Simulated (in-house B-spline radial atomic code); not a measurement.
# Nd: a fraction of an electron moved 6s → 6p

Aim: the energy of Nd as a fraction of an electron is moved 6s → 6p, to see how far it bends away from a straight line.

Program: in-house B-spline radial atomic code version 1. Level of theory: non-relativistic BLYP, spin-polarised, spherical fractional occupations, point nucleus, basis-set limit. These are calculated values, not measurements, unless marked.

**1. What is computed**

```
element       : neodymium (Z = 60)
charge        : 0
electrons     : 60
configuration : [Xe] 4f4 6s2
Hamiltonian   : non-relativistic
nucleus       : point
```

The outer shells:

[Xe] 4f4 6s2
```
[Xe] core
4f [↑ ][↑ ][↑ ][↑ ][  ][  ][  ]
6s [↑↓]
```

Where spins are not typed, each open shell is filled with up spins first.

**2. The start, at fraction 0**

Input settings:

```ini
Z = 60
electrons = 60.0
configuration = [Xe] 4f4 6s2
hamiltonian = nr
method = b88,lyp
spin_polarised = True
```

Main fields of the result record, rounded:

```text
status: converged
scf [iteration, energy, orbital gradient]:
  - [1, -9269.49258494, 0.737]
  - [2, -9270.51519544, 0.723]
  - [3, -9286.76636024, 0.0929]
  - [4, -9287.14032871, 0.0332]
  - [5, -9287.17331492, 0.0247]
  - [6, -9287.18626731, 0.00419]
  - [7, -9287.18738766, 0.00192]
  - [8, -9287.18758711, 0.000115]
  - [9, -9287.18758752, 4.22e-06]
  - [10, -9287.18758752, 6e-07]
energy [hartree]: {"total": -9287.18758752, "kinetic": 9284.60137938, "nuclear": -22012.5495029, "coulomb": 3655.97149636, "xc": -215.210960387}
orbitals [hartree, bohr; first row names the columns]:
  - ["name", "occ", "eps", "<r>", "<r^2>", "<1/r>", "r_max", "density_at_nucleus", "spin_orbit_zeta"]
  - ["1s up", 1.0, -1511.2703, 0.025299, 0.00085572, 59.464, 0.016768, 67575.0, "-"]
  - ["1s down", 1.0, -1511.2703, 0.025299, 0.00085572, 59.464, 0.016768, 67575.0, "-"]
  - ["2s up", 1.0, -236.79196, 0.10811, 0.013712, 13.763, 0.092116, 7221.6, "-"]
  - ["2s down", 1.0, -236.79098, 0.10811, 0.013712, 13.763, 0.092116, 7221.7, "-"]
  - ["2p up", 3.0, -224.44144, 0.091803, 0.010228, 13.784, 0.071796, "-", 11.229]
  - ["2p down", 3.0, -224.44092, 0.091802, 0.010228, 13.784, 0.071796, "-", 11.229]
  - ["3s up", 1.0, -51.204036, 0.28168, 0.090436, 5.1339, 0.25847, 1490.8, "-"]
  - ["3s down", 1.0, -51.154678, 0.28152, 0.090335, 5.1373, 0.25839, 1492.8, "-"]
  - ["3p up", 3.0, -45.806081, 0.27146, 0.085224, 5.0696, 0.24541, "-", 2.2158]
  - ["3p down", 3.0, -45.760761, 0.27129, 0.085114, 5.0729, 0.24533, "-", 2.219]
  - ["3d up", 5.0, -35.744689, 0.24256, 0.069153, 4.9588, 0.19712, "-", 0.32528]
  - ["3d down", 5.0, -35.711463, 0.24236, 0.069031, 4.9619, 0.19704, "-", 0.32577]
  - ["4s up", 1.0, -10.053284, 0.63991, 0.4617, 2.1741, 0.59488, 344.74, "-"]
  - ["4s down", 1.0, -9.9396177, 0.63987, 0.46167, 2.1739, 0.59469, 344.58, "-"]
  - ["4p up", 3.0, -8.0096934, 0.65811, 0.49217, 2.0799, 0.6033, "-", 0.4777]
  - ["4p down", 3.0, -7.8962274, 0.65814, 0.49227, 2.0796, 0.60308, "-", 0.47738]
  - ["4d up", 5.0, -4.4071248, 0.70622, 0.57834, 1.8706, 0.61842, "-", 0.057579]
  - ["4d down", 5.0, -4.2945534, 0.70679, 0.57959, 1.8693, 0.61814, "-", 0.057483]
  - ["5s up", 1.0, -1.3441663, 1.5511, 2.7069, 0.84573, 1.3888, 57.378, "-"]
  - ["5s down", 1.0, -1.2873483, 1.5698, 2.7741, 0.83372, 1.4001, 55.28, "-"]
  - ["5p up", 3.0, -0.80312263, 1.7576, 3.5117, 0.74114, 1.5244, "-", 0.064769]
  - ["5p down", 3.0, -0.75843272, 1.7875, 3.6363, 0.72689, 1.5422, "-", 0.061502]
  - ["4f up", 4.0, -0.19718276, 1.0176, 1.3923, 1.3165, 0.64592, "-", 0.0047054]
  - ["6s up", 1.0, -0.1178162, 4.6118, 24.174, 0.27169, 3.9122, 5.235, "-"]
  - ["6s down", 1.0, -0.11341167, 4.6978, 25.082, 0.26651, 3.9899, 4.9881, "-"]
sum_r [bohr^k]: {"-1": 366.8758, "1": 44.86343, "2": 92.8904}
density_at_nucleus [bohr^-3]: 153389.5
spin_density_at_nucleus [bohr^-3]: 0.3501886
mass_velocity [hartree]: -1075.471
darwin [hartree]: 769.8344
```

It took 0.2 s on 1 thread, shared host.

**3. 0.125 electron moved 6s → 6p**

Input settings:

```ini
Z = 60
electrons = 60.0
configuration = [Xe] 4f4 6s1.875 6p0.125
hamiltonian = nr
method = b88,lyp
spin_polarised = True
```

From the record:

```text
status: converged
scf [iteration, energy, orbital gradient]:
  - [1, -9269.46541431, 0.737]
  - [2, -9270.50869731, 0.723]
  - [3, -9286.75680019, 0.102]
  - [4, -9287.13151714, 0.0332]
  - [5, -9287.16464432, 0.0246]
  - [6, -9287.17775697, 0.0042]
  - [7, -9287.17887957, 0.00188]
  - [8, -9287.17906573, 0.000129]
  - [9, -9287.17906617, 4.9e-06]
  - [10, -9287.17906617, 6.48e-07]
  - [11, -9287.17906617, 4.6e-08]
energy [hartree]: {"total": -9287.17906617, "kinetic": 9284.59329647, "nuclear": -22012.2456421, "coulomb": 3655.68035405, "xc": -215.207074577}
orbitals [hartree, bohr; first row names the columns]:
  - ["name", "occ", "eps", "<r>"]
  - ["1s up", 1.0, -1511.2753, 0.025299]
  - ["1s down", 1.0, -1511.2752, 0.025299]
  - ["2s up", 1.0, -236.79691, 0.10811]
  - ["2s down", 1.0, -236.7959, 0.10811]
  - ["2p up", 3.0, -224.44639, 0.091803]
  - ["2p down", 3.0, -224.44584, 0.091802]
  - ["3s up", 1.0, -51.208986, 0.28168]
  - ["3s down", 1.0, -51.159585, 0.28152]
  - ["3p up", 3.0, -45.811033, 0.27146]
  - ["3p down", 3.0, -45.765667, 0.27129]
  - ["3d up", 5.0, -35.749641, 0.24256]
  - ["3d down", 5.0, -35.716373, 0.24236]
  - ["4s up", 1.0, -10.05825, 0.63991]
  - ["4s down", 1.0, -9.9444933, 0.63987]
  - ["4p up", 3.0, -8.014661, 0.65811]
  - ["4p down", 3.0, -7.9010993, 0.65814]
  - ["4d up", 5.0, -4.4120982, 0.70622]
  - ["4d down", 5.0, -4.2994126, 0.70679]
  - ["5s up", 1.0, -1.349154, 1.551]
  - ["5s down", 1.0, -1.2920343, 1.5697]
  - ["5p up", 3.0, -0.80805393, 1.7574]
  - ["5p down", 3.0, -0.76301666, 1.7869]
  - ["4f up", 4.0, -0.20215767, 1.0174]
  - ["6s up", 1.0, -0.12184868, 4.5931]
  - ["6s down", 0.875, -0.1146502, 4.6874]
  - ["6p up", 0.125, -0.047472528, 6.1783]
sum_r [bohr^k]: {"-1": 366.8708, "1": 45.01722, "2": 94.93606}
energy_minus_base [hartree]: 0.00852135114
```

Run time: 0.12 s. Hardware: 1 thread, shared host.

energy_minus_base is the energy less that of the reference run.

**4. 0.25 electron moved 6s → 6p**

Input settings:

```ini
Z = 60
electrons = 60.0
configuration = [Xe] 4f4 6s1.75 6p0.25
hamiltonian = nr
method = b88,lyp
spin_polarised = True
```

From the record:

```text
status: converged
scf [iteration, energy, orbital gradient]:
  - [1, -9269.43837911, 0.737]
  - [2, -9270.50325771, 0.723]
  - [3, -9286.74717498, 0.101]
  - [4, -9287.12289448, 0.0332]
  - [5, -9287.15628192, 0.0247]
  - [6, -9287.16949514, 0.00421]
  - [7, -9287.17061256, 0.00187]
  - [8, -9287.1707959, 0.000131]
  - [9, -9287.17079638, 5.92e-06]
  - [10, -9287.17079638, 6.36e-07]
  - [11, -9287.17079638, 5.58e-08]
energy [hartree]: {"total": -9287.17079638, "kinetic": 9284.58571836, "nuclear": -22011.957609, "coulomb": 3655.40492734, "xc": -215.203833042}
orbitals [hartree, bohr; first row names the columns]:
  - ["name", "occ", "eps", "<r>"]
  - ["1s up", 1.0, -1511.28, 0.025299]
  - ["1s down", 1.0, -1511.2798, 0.025299]
  - ["2s up", 1.0, -236.80159, 0.10811]
  - ["2s down", 1.0, -236.80056, 0.10811]
  - ["2p up", 3.0, -224.45107, 0.091803]
  - ["2p down", 3.0, -224.45049, 0.091802]
  - ["3s up", 1.0, -51.213674, 0.28168]
  - ["3s down", 1.0, -51.164228, 0.28152]
  - ["3p up", 3.0, -45.815721, 0.27146]
  - ["3p down", 3.0, -45.770308, 0.27129]
  - ["3d up", 5.0, -35.75433, 0.24256]
  - ["3d down", 5.0, -35.721019, 0.24236]
  - ["4s up", 1.0, -10.062956, 0.63991]
  - ["4s down", 1.0, -9.9491062, 0.63986]
  - ["4p up", 3.0, -8.0193681, 0.65811]
  - ["4p down", 3.0, -7.9057083, 0.65814]
  - ["4d up", 5.0, -4.4168116, 0.70622]
  - ["4d down", 5.0, -4.3040089, 0.70678]
  - ["5s up", 1.0, -1.3538871, 1.5509]
  - ["5s down", 1.0, -1.2964543, 1.5695]
  - ["5p up", 3.0, -0.81272823, 1.7572]
  - ["5p down", 3.0, -0.7673327, 1.7862]
  - ["4f up", 4.0, -0.20687438, 1.0173]
  - ["6s up", 1.0, -0.12569065, 4.5759]
  - ["6s down", 0.75, -0.11567139, 4.6754]
  - ["6p up", 0.25, -0.050545634, 6.1109]
sum_r [bohr^k]: {"-1": 366.866, "1": 45.15716, "2": 96.75024}
energy_minus_base [hartree]: 0.016791142
```

Wall time 0.12 s (1 thread, shared host).

**5. 0.375 electron moved 6s → 6p**

Input settings:

```ini
Z = 60
electrons = 60.0
configuration = [Xe] 4f4 6s1.625 6p0.375
hamiltonian = nr
method = b88,lyp
spin_polarised = True
```

From the record:

```text
status: converged
scf [iteration, energy, orbital gradient]:
  - [1, -9269.41148288, 0.737]
  - [2, -9270.49882418, 0.723]
  - [3, -9286.73756876, 0.0998]
  - [4, -9287.11448551, 0.0332]
  - [5, -9287.14823901, 0.0247]
  - [6, -9287.16148763, 0.00423]
  - [7, -9287.1626051, 0.00188]
  - [8, -9287.16278773, 0.000134]
  - [9, -9287.16278826, 7.7e-06]
  - [10, -9287.16278826, 7.47e-07]
  - [11, -9287.16278826, 6.82e-08]
energy [hartree]: {"total": -9287.16278826, "kinetic": 9284.57857513, "nuclear": -22011.6840888, "coulomb": 3655.14394266, "xc": -215.201217204}
orbitals [hartree, bohr; first row names the columns]:
  - ["name", "occ", "eps", "<r>"]
  - ["1s up", 1.0, -1511.2844, 0.025299]
  - ["1s down", 1.0, -1511.2843, 0.025299]
  - ["2s up", 1.0, -236.80603, 0.10811]
  - ["2s down", 1.0, -236.80497, 0.10811]
  - ["2p up", 3.0, -224.45551, 0.091803]
  - ["2p down", 3.0, -224.45489, 0.091802]
  - ["3s up", 1.0, -51.218119, 0.28168]
  - ["3s down", 1.0, -51.168628, 0.28152]
  - ["3p up", 3.0, -45.820168, 0.27146]
  - ["3p down", 3.0, -45.774708, 0.27129]
  - ["3d up", 5.0, -35.758777, 0.24256]
  - ["3d down", 5.0, -35.725422, 0.24236]
  - ["4s up", 1.0, -10.067421, 0.63991]
  - ["4s down", 1.0, -9.953477, 0.63986]
  - ["4p up", 3.0, -8.0238354, 0.65811]
  - ["4p down", 3.0, -7.9100751, 0.65813]
  - ["4d up", 5.0, -4.4212856, 0.70623]
  - ["4d down", 5.0, -4.3083628, 0.70677]
  - ["5s up", 1.0, -1.3583852, 1.5509]
  - ["5s down", 1.0, -1.3006282, 1.5694]
  - ["5p up", 3.0, -0.81716466, 1.757]
  - ["5p down", 3.0, -0.7714008, 1.7856]
  - ["4f up", 4.0, -0.21135308, 1.0171]
  - ["6s up", 1.0, -0.12936365, 4.5599]
  - ["6s down", 0.625, -0.1164796, 4.6616]
  - ["6p up", 0.375, -0.053491371, 6.0474]
sum_r [bohr^k]: {"-1": 366.8614, "1": 45.28467, "2": 98.35986}
energy_minus_base [hartree]: 0.024799257
```

Wall time 0.12 s (1 thread, shared host).

**6. 0.5 electron moved 6s → 6p**

Input settings:

```ini
Z = 60
electrons = 60.0
configuration = [Xe] 4f4 6s1.5 6p0.5
hamiltonian = nr
method = b88,lyp
spin_polarised = True
```

From the record:

```text
status: converged
scf [iteration, energy, orbital gradient]:
  - [1, -9269.38473548, 0.737]
  - [2, -9270.49532862, 0.723]
  - [3, -9286.72806407, 0.099]
  - [4, -9287.10631303, 0.0332]
  - [5, -9287.14052487, 0.0247]
  - [6, -9287.15374765, 0.00426]
  - [7, -9287.1548699, 0.00189]
  - [8, -9287.15505344, 0.000138]
  - [9, -9287.15505405, 9.57e-06]
  - [10, -9287.15505405, 9.27e-07]
  - [11, -9287.15505405, 8.32e-08]
energy [hartree]: {"total": -9287.15505405, "kinetic": 9284.57183821, "nuclear": -22011.4236557, "coulomb": 3654.89597608, "xc": -215.19921264}
orbitals [hartree, bohr; first row names the columns]:
  - ["name", "occ", "eps", "<r>"]
  - ["1s up", 1.0, -1511.2887, 0.025299]
  - ["1s down", 1.0, -1511.2884, 0.025299]
  - ["2s up", 1.0, -236.81025, 0.10811]
  - ["2s down", 1.0, -236.80916, 0.10811]
  - ["2p up", 3.0, -224.45974, 0.091803]
  - ["2p down", 3.0, -224.45908, 0.091802]
  - ["3s up", 1.0, -51.222347, 0.28168]
  - ["3s down", 1.0, -51.172809, 0.28152]
  - ["3p up", 3.0, -45.824398, 0.27146]
  - ["3p down", 3.0, -45.778888, 0.27129]
  - ["3d up", 5.0, -35.763007, 0.24256]
  - ["3d down", 5.0, -35.729606, 0.24236]
  - ["4s up", 1.0, -10.07167, 0.63991]
  - ["4s down", 1.0, -9.9576293, 0.63986]
  - ["4p up", 3.0, -8.0280867, 0.65811]
  - ["4p down", 3.0, -7.9142235, 0.65813]
  - ["4d up", 5.0, -4.4255438, 0.70623]
  - ["4d down", 5.0, -4.3124981, 0.70677]
  - ["5s up", 1.0, -1.3626717, 1.5508]
  - ["5s down", 1.0, -1.3045794, 1.5692]
  - ["5p up", 3.0, -0.82138599, 1.7567]
  - ["5p down", 3.0, -0.77524413, 1.7849]
  - ["4f up", 4.0, -0.21561738, 1.017]
  - ["6s up", 1.0, -0.13289273, 4.5448]
  - ["6s down", 0.5, -0.11706292, 4.6452]
  - ["6p up", 0.5, -0.05632719, 5.9874]
sum_r [bohr^k]: {"-1": 366.8571, "1": 45.40114, "2": 99.79055}
energy_minus_base [hartree]: 0.0325334705
```

Run time: 0.12 s. Hardware: 1 thread, shared host.

(Part 1 of 2 ends here.)
